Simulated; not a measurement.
# SnPt3 (Pm-3m): which magnetic order lies lowest

Computed with an electronic-structure code (DFT r²SCAN, scalar-relativistic, plane waves, PAW, unless a step's input says otherwise).

## (1) The starting structure

Symmetry: Pm-3m, No. 221, cubic system. The conventional cell has a = 4.025 Å, b = 4.025 Å, c = 4.025 Å, α = 90.00°, β = 90.00°, γ = 90.00°. Sn (site symmetry m-3m) has 12 Pt at 2.85 Å as nearest neighbours. Around Pt (site symmetry 4/mmm) lie 4 Sn at 2.85 Å and 8 Pt at 2.85 Å.

As a file:

```xyz
4
Lattice="4.0253 0.0000 0.0000 0.0000 4.0253 0.0000 0.0000 0.0000 4.0253" Properties=species:S:1:pos:R:3 pbc="T T T"
Sn    0.0000    0.0000    0.0000
Pt    0.0000    2.0126    2.0126
Pt    2.0126    0.0000    2.0126
Pt    2.0126    2.0126    0.0000
```

This cell comes from an earlier session at r²SCAN: 16.305 Å³/atom at -0.03 GPa, on a 10×10×10 mesh.

## (2) Ferrimagnetic, in the primitive chemical cell

Input file input.yaml:

```yaml
crystal:
  lattice:
    - [4.0252861196, 0.0, 0.0]
    - [0.0, 4.0252861196, 0.0]
    - [0.0, 0.0, 4.0252861196]
  atoms:
    - { symbol: Sn, position: [0.0, 0.0, 0.0] }
    - { symbol: Pt, position: [0.0, 0.5, 0.5], spin: 1.0 }
    - { symbol: Pt, position: [0.5, 0.0, 0.5], spin: 1.0 }
    - { symbol: Pt, position: [0.5, 0.5, 0.0], spin: -1.0 }
basis:
  ecutwfc: 500
  ecutrho_ratio: 4
kpoints:
  mp_grid: { grid: [10, 10, 10] }
hamiltonian:
  xc: r2scan
scf:
  occupations: { method: gaussian, width: 0.05 }
  lower_state_search: "off"
output:
  forces: true
  stress: true
  eigenvalues: true
  populations: true
magnetization:
  spin_polarized: true
```

Started as:

```bash
$ dft run input.yaml --threads 4 --pin off --max-ram 10240MiB --backend cpu --events-out ev --progress --plain --runs-dir out
```

Q: Estimate wall time and peak memory on 4 threads of Intel Xeon Platinum 8175M at 2.50GHz (Skylake/Cascade Lake), shared host.

About 51 s, with a peak of 1 GiB.
